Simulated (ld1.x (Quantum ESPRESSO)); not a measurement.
# La, PAW: a sweep of the radius of the model core, part 2 of 2

Aim: generate and test one potential in full, then change the radius of the model core and see what happens to hardness, ghosts and transferability.

ld1.x (Quantum ESPRESSO) 7.5; first potential BP86, scalar-relativistic. Step numbers count through all parts.

### 6 Now with radius of the model core (bohr) = 0.96

Input file La.in:

```
 &input
   title='La', zed=57., rel=1, dft='BP', iswitch=3,
   config='[Xe] 4f0 5d1 6s0 6p0',
   nld=4, rlderiv=3.60, eminld=-6.0, emaxld=5.0, deld=0.02
 /
 &inputp
   pseudotype=3, lpaw=.true., tm=.true., lloc=-2, rcloc=2.00,
   nlcc=.true., new_core_ps=.true., rcore=0.96,
   which_augfun='PSQ', rmatch_augfun_nc=.true.,
   file_pseudopw='La.UPF', file_wfcaegen='ae.wfc', file_wfcncgen='nc.wfc', file_beta='beta', file_chi='chi', file_wfcusgen='us.wfc'
 /
8
5S  1  0   2.00   0.00  2.05  2.30  0.0
6S  2  0   0.00   0.00  2.05  2.30  0.0
5P  2  1   6.00   0.00  2.65  3.30  0.0
6P  3  1   0.00   0.00  2.65  3.30  0.0
5D  3  2   1.00   0.00  2.65  2.80  0.0
5D  3  2   0.00   0.20  2.65  2.80  0.0
4F  4  3   0.00   0.00  1.80  2.15  0.0
4F  4  3   0.00   2.50  1.80  2.15  0.0
 &test
   configts(1)='4f0 5s2 5p6 5d1 6s0 6p0'
 /
```

Started as:

```console
$ ld1.x < La.in > La.out
```

The output, La.out (without the banner and most projector matrices):

```text
     Program LD1 v.7.5
     [... all-electron run as in step 2 ...]


     --------------------- Generating PAW atomic setup --------------------

      Generating local potential from pseudized AE potential:
      Matching radius rcloc =   2.0000
      Enforcing V''(0)=0 (lloc=-2)

      Local pseudo, rcloc= 1.978 Estimated cut-off energy=     8.02 Ry

      Computing core charge for nlcc:

       r > 0.97 : true rho core
      Core charge pseudized with two Bessel functions
      Integrated core pseudo-charge :  26.28
      Wfc-us  5S rcutus= 2.298  Estimated cut-off energy=    10.27 Ry
      Wfc-us  6S rcutus= 2.298  Estimated cut-off energy=    20.40 Ry
      Wfc-us  5P rcutus= 3.261  Estimated cut-off energy=     8.33 Ry
      Wfc-us  6P rcutus= 3.261  Estimated cut-off energy=    15.73 Ry
      Wfc-us  5D rcutus= 2.807  Estimated cut-off energy=    14.62 Ry
      Wfc-us  5D rcutus= 2.807  Estimated cut-off energy=    22.69 Ry
      Wfc-us  4F rcutus= 2.132  Estimated cut-off energy=    35.29 Ry
      Wfc-us  4F rcutus= 2.132  Estimated cut-off energy=    34.17 Ry

     Required augmentation: PSQ   radius:    3.300000
      Problem with multipole  5  2:  7  3 l3=  5      0.0000197

     Q pseudized with Bessel functions
     Expected ecutrho=     178.6337 due to l1=  3   l2=  3

     Estimated PAW energy = -459.340603 Ryd

     The PAW screened D coefficients
     5.69912     2.63365     0.00000     0.00000     0.00000     0.00000
     0.00000     0.00000
     2.63365     1.21784     0.00000     0.00000     0.00000     0.00000
     0.00000     0.00000
     0.00000     0.00000    -0.69661     1.51509     0.00000     0.00000
     0.00000     0.00000
     0.00000     0.00000     1.51509     1.82596     0.00000     0.00000
     0.00000     0.00000
     0.00000     0.00000     0.00000     0.00000     0.17306     0.20013
     0.00000     0.00000
     0.00000     0.00000     0.00000     0.00000     0.20013     0.17638
     0.00000     0.00000
     0.00000     0.00000     0.00000     0.00000     0.00000     0.00000
    -1.72922     0.28488
     0.00000     0.00000     0.00000     0.00000     0.00000     0.00000
     0.28488     0.35824

     The PAW descreened D coefficients (US)
    -0.27920    -0.41610     0.00000     0.00000     0.00000     0.00000
     0.00000     0.00000
    -0.41610    -0.37893     0.00000     0.00000     0.00000     0.00000
     0.00000     0.00000
     0.00000     0.00000     1.44861    -0.28639     0.00000     0.00000
     0.00000     0.00000
     0.00000     0.00000    -0.28639    -3.01145     0.00000     0.00000
     0.00000     0.00000
     0.00000     0.00000     0.00000     0.00000     0.39530     0.20949
     0.00000     0.00000
     0.00000     0.00000     0.00000     0.00000     0.20949    -0.02115
     0.00000     0.00000
     0.00000     0.00000     0.00000     0.00000     0.00000     0.00000
     3.44129     2.13066
     0.00000     0.00000     0.00000     0.00000     0.00000     0.00000
     2.13066     0.84406

     ------------------- End of pseudopotential generation -------------------

     [... all-electron run as in step 2 ...]


     Computing logarithmic derivative in   3.58127
     Computing logarithmic derivative in   3.58127
     Computing the partial wave expansion
     R is outside the sphere for l=    0 j= 0.00
     R is outside the sphere for l=    0 j= 0.00
     R is outside the sphere for l=    1 j= 0.00
     R is outside the sphere for l=    1 j= 0.00
     R is outside the sphere for l=    2 j= 0.00
     R is outside the sphere for l=    2 j= 0.00
     R is outside the sphere for l=    3 j= 0.00
     R is outside the sphere for l=    3 j= 0.00

     ---------------------- Testing the pseudopotential ----------------------

     La
     scalar relativistic calculation

     atomic number is 57.00   valence charge is 11.00
     dft = SLA  PZ   B88  P86   lsd =0 sic =0 latt =0  beta=0.20 tr2=1.0E-14
     mesh =1253 r(mesh) = 100.17801 xmin = -7.00 dx = 0.01250

     n l     nl             e AE (Ry)        e PS (Ry)    De AE-PS (Ry)
     4 3     4F   1( 0.00)       -1.25541       -1.25541       -0.00000
     1 0     5S   1( 2.00)       -3.79485       -3.79485       -0.00000
     2 1     5P   1( 6.00)       -2.57267       -2.57267       -0.00000
     3 2     5D   1( 1.00)       -1.08450       -1.08450        0.00000
     2 0     6S   1( 0.00)       -0.98675       -0.98675       -0.00000
     3 1     6P   1( 0.00)       -0.71551       -0.71551       -0.00000

     eps = 6.2E-16  iter =  4

     Etot =  -16988.034590 Ry,   -8494.017295 Ha, -231133.985394 eV
     Etotps =  -459.340601 Ry,    -229.670301 Ha,   -6249.647260 eV

     Ekin =     106.160886 Ry,      53.080443 Ha,    1444.392440 eV
     Encl =    -197.375243 Ry,     -98.687621 Ha,   -2685.426985 eV
     Ehrt =      40.187781 Ry,      20.093890 Ha,     546.782613 eV
     Ecxc =    -408.314025 Ry,    -204.157013 Ha,   -5555.395327 eV
     (Ecc =     -82.146863 Ry,     -41.073431 Ha,   -1117.665005 eV)

     ---------------------- End of pseudopotential test ----------------------
```

Run time: 2 s. Hardware: 1 thread, shared host. This counts the later configuration tests of the new file too.

The test run was repeated on this file; only its results are given.

4 tests gave no usable energy difference (4f0 5s2 5p6 5d0 6s2 6p1; 4f0 5s2 5p5 5d1 6s2 6p0; 4f0 5s2 5p6 5d2 6s0 6p0; 4f0 5s2 5p6 5d1 6s1 6p1); the test run stopped with "negative rho".

The tests as a table, with energies relative to 4f0 5s2 5p6 5d1 6s0 6p0.

```tsv
valence configuration	charge	ΔE all-electron (eV)	error AE − PS (meV)
4f0 5s2 5p6 5d1 6s2 6p0	0	-17.153	+4.0
4f0 5s2 5p6 5d1 6s1 6p0	+1	-11.020	+2.1
4f0 5s2 5p6 5d0 6s0 6p0	+3	18.974	+17
```

Against the first potential, the largest error in the tests that it solved is +17 meV (4f0 5s2 5p6 5d0 6s0 6p0) and the overlap operator is still not positive definite. The cutoff and ghost tests hold the potential at its reference, so a core or compensation setting can't move them.

### 7 Now with radius of the model core (bohr) = 2.22

Edit La.in of step 6 so:

```diff
@@ -7,3 +7,3 @@
    pseudotype=3, lpaw=.true., tm=.true., lloc=-2, rcloc=2.00,
-   nlcc=.true., new_core_ps=.true., rcore=0.96,
+   nlcc=.true., new_core_ps=.true., rcore=2.22,
    which_augfun='PSQ', rmatch_augfun_nc=.true.,
```

Started as:

```console
$ ld1.x < La.in > La.out
```

The output, La.out (without the banner and most projector matrices):

```text
     Program LD1 v.7.5
     [... all-electron run as in step 2 ...]


     --------------------- Generating PAW atomic setup --------------------

      Generating local potential from pseudized AE potential:
      Matching radius rcloc =   2.0000
      Enforcing V''(0)=0 (lloc=-2)

      Local pseudo, rcloc= 1.978 Estimated cut-off energy=     8.02 Ry

      Computing core charge for nlcc:

       r > 2.24 : true rho core
      Core charge pseudized with two Bessel functions
      Integrated core pseudo-charge :   0.62
      Wfc-us  5S rcutus= 2.298  Estimated cut-off energy=    10.27 Ry
      Wfc-us  6S rcutus= 2.298  Estimated cut-off energy=    20.40 Ry
      Wfc-us  5P rcutus= 3.261  Estimated cut-off energy=     8.33 Ry
      Wfc-us  6P rcutus= 3.261  Estimated cut-off energy=    15.73 Ry
      Wfc-us  5D rcutus= 2.807  Estimated cut-off energy=    14.62 Ry
      Wfc-us  5D rcutus= 2.807  Estimated cut-off energy=    22.69 Ry
      Wfc-us  4F rcutus= 2.132  Estimated cut-off energy=    35.29 Ry
      Wfc-us  4F rcutus= 2.132  Estimated cut-off energy=    34.17 Ry

     Required augmentation: PSQ   radius:    3.300000
      Problem with multipole  5  2:  7  3 l3=  5      0.0000197

     Q pseudized with Bessel functions
     Expected ecutrho=     178.6337 due to l1=  3   l2=  3

     Estimated PAW energy = -459.340603 Ryd

     The PAW screened D coefficients
     5.69912     2.63365     0.00000     0.00000     0.00000     0.00000
     0.00000     0.00000
     2.63365     1.21784     0.00000     0.00000     0.00000     0.00000
     0.00000     0.00000
     0.00000     0.00000    -0.69661     1.51509     0.00000     0.00000
     0.00000     0.00000
     0.00000     0.00000     1.51509     1.82596     0.00000     0.00000
     0.00000     0.00000
     0.00000     0.00000     0.00000     0.00000     0.17306     0.20013
     0.00000     0.00000
     0.00000     0.00000     0.00000     0.00000     0.20013     0.17638
     0.00000     0.00000
     0.00000     0.00000     0.00000     0.00000     0.00000     0.00000
    -1.72922     0.28488
     0.00000     0.00000     0.00000     0.00000     0.00000     0.00000
     0.28488     0.35824

     The PAW descreened D coefficients (US)
    -0.05018    -0.31788     0.00000     0.00000     0.00000     0.00000
     0.00000     0.00000
    -0.31788    -0.28311     0.00000     0.00000     0.00000     0.00000
     0.00000     0.00000
     0.00000     0.00000     1.69909    -0.18614     0.00000     0.00000
     0.00000     0.00000
     0.00000     0.00000    -0.18614    -3.47429     0.00000     0.00000
     0.00000     0.00000
     0.00000     0.00000     0.00000     0.00000     0.51975     0.27565
     0.00000     0.00000
     0.00000     0.00000     0.00000     0.00000     0.27565    -0.02382
     0.00000     0.00000
     0.00000     0.00000     0.00000     0.00000     0.00000     0.00000
     4.70027     2.63873
     0.00000     0.00000     0.00000     0.00000     0.00000     0.00000
     2.63873     1.11266

     ------------------- End of pseudopotential generation -------------------

     [... all-electron run as in step 2 ...]


     Computing logarithmic derivative in   3.58127
     Message from routine run_pseudo:
     Warning: convergence not achieved
     Computing logarithmic derivative in   3.58127
     Computing the partial wave expansion
     R is outside the sphere for l=    0 j= 0.00
     R is outside the sphere for l=    0 j= 0.00
     R is outside the sphere for l=    1 j= 0.00
     R is outside the sphere for l=    1 j= 0.00
     R is outside the sphere for l=    2 j= 0.00
     R is outside the sphere for l=    2 j= 0.00
     R is outside the sphere for l=    3 j= 0.00
     R is outside the sphere for l=    3 j= 0.00

     ---------------------- Testing the pseudopotential ----------------------

     La
     scalar relativistic calculation

     atomic number is 57.00   valence charge is 11.00
     dft = SLA  PZ   B88  P86   lsd =0 sic =0 latt =0  beta=0.20 tr2=1.0E-14
     mesh =1253 r(mesh) = 100.17801 xmin = -7.00 dx = 0.01250

     n l     nl             e AE (Ry)        e PS (Ry)    De AE-PS (Ry)
     4 3     4F   1( 0.00)       -1.25541       -1.25541       -0.00000
     1 0     5S   1( 2.00)       -3.79485       -3.79485       -0.00000
     2 1     5P   1( 6.00)       -2.57267       -2.57267       -0.00000
     3 2     5D   1( 1.00)       -1.08450       -1.08450        0.00000
     2 0     6S   1( 0.00)       -0.98675       -0.98675       -0.00000
     3 1     6P   1( 0.00)       -0.71551       -0.71551       -0.00000

     eps = 1.3E-10  iter =201

     Etot =  -16988.034590 Ry,   -8494.017295 Ha, -231133.985394 eV
     Etotps =  -459.340601 Ry,    -229.670301 Ha,   -6249.647260 eV

     Ekin =     106.160886 Ry,      53.080443 Ha,    1444.392440 eV
     Encl =    -197.375243 Ry,     -98.687621 Ha,   -2685.426984 eV
     Ehrt =      40.187781 Ry,      20.093890 Ha,     546.782613 eV
     Ecxc =    -408.314026 Ry,    -204.157013 Ha,   -5555.395329 eV
     (Ecc =      -0.379063 Ry,      -0.189531 Ha,      -5.157412 eV)

     ---------------------- End of pseudopotential test ----------------------
```

It took 6.5 s on 1 thread, shared host. This counts the later configuration tests of the new file too.

The new file went through the configuration test as well (its log is not shown).

4 tests gave no usable energy difference (4f0 5s2 5p6 5d0 6s2 6p1; 4f0 5s2 5p5 5d1 6s2 6p0; 4f0 5s2 5p6 5d2 6s0 6p0; 4f0 5s2 5p6 5d1 6s1 6p1); the test run stopped with "negative rho".

Excitation and ionisation energies from 4f0 5s2 5p6 5d1 6s0 6p0, with the error of the potential. A star marks tests that logged a warning.

| valence configuration | charge | ΔE all-electron (eV) | error AE − PS (meV) |
| --- | --- | --- | --- |
| 4f0 5s2 5p6 5d1 6s2 6p0 * | 0 | -17.153 | +3.4 |
| 4f0 5s2 5p6 5d1 6s1 6p0 * | +1 | -11.020 | +1.8 |
| 4f0 5s2 5p6 5d0 6s0 6p0 * | +3 | 18.974 | +17 |

Compared with the first run, the largest error in the tests that it solved is +17 meV (4f0 5s2 5p6 5d0 6s0 6p0) and the overlap operator is still not positive definite. The cutoff and ghost tests hold the potential at its reference, so a core or compensation setting can't move them.

### 8 Results

The summary covers parts 1 to 2.

No cutoffs could be read for these potentials. Test errors are all-electron less pseudo. The phase difference is the largest within 1 Ry of zero, over the channels with partial waves. 2 further runs were made in the same way; their inputs and logs are not shown.

```tsv
change	outcome	bound ghosts	largest test error (meV)	phase difference near zero (rad)	lowest overlap eigenvalue (Bessel basis)
first potential	generated, overlap not positive	not determined	+17 (4 tests unsolved)	0.102	-0.065
core correction Bessel-smoothed model core inside 0.96 bohr (was Bessel-smoothed model core, default radius (core density twice the valence density))	generated, overlap not positive	not determined	+17 (4 tests unsolved)	0.102	-0.065
core correction Bessel-smoothed model core inside 2.22 bohr (was Bessel-smoothed model core, default radius (core density twice the valence density))	generated, overlap not positive	not determined	+17 (4 tests unsolved)	0.102	-0.065
core correction Bessel-smoothed model core inside 1.74 bohr (was Bessel-smoothed model core, default radius (core density twice the valence density))	generated, overlap not positive	not determined	+17 (4 tests unsolved)	0.102	-0.065
core correction Bessel-smoothed model core inside 2.04 bohr (was Bessel-smoothed model core, default radius (core density twice the valence density))	generated, overlap not positive	not determined	+17 (4 tests unsolved)	0.102	-0.065
```

What this shows: The cutoffs concern the waves at a fixed potential, which this setting can't move; it bears on the density and its cutoff (a small, hard model core needs more), which were not tested.

The first potential by itself. The overlap operator is not positive definite in p, so a plane-wave run would break down once the basis is large enough. By total energies transferability is good where solved: the largest error is 17 meV on 19.0 eV, for 4f0 5s2 5p6 5d0 6s0 6p0. Freezing the core alone would shift it much less, so the error comes from the pseudisation. The test run broke off, so later configurations gave nothing; the verdict rests on few tests.
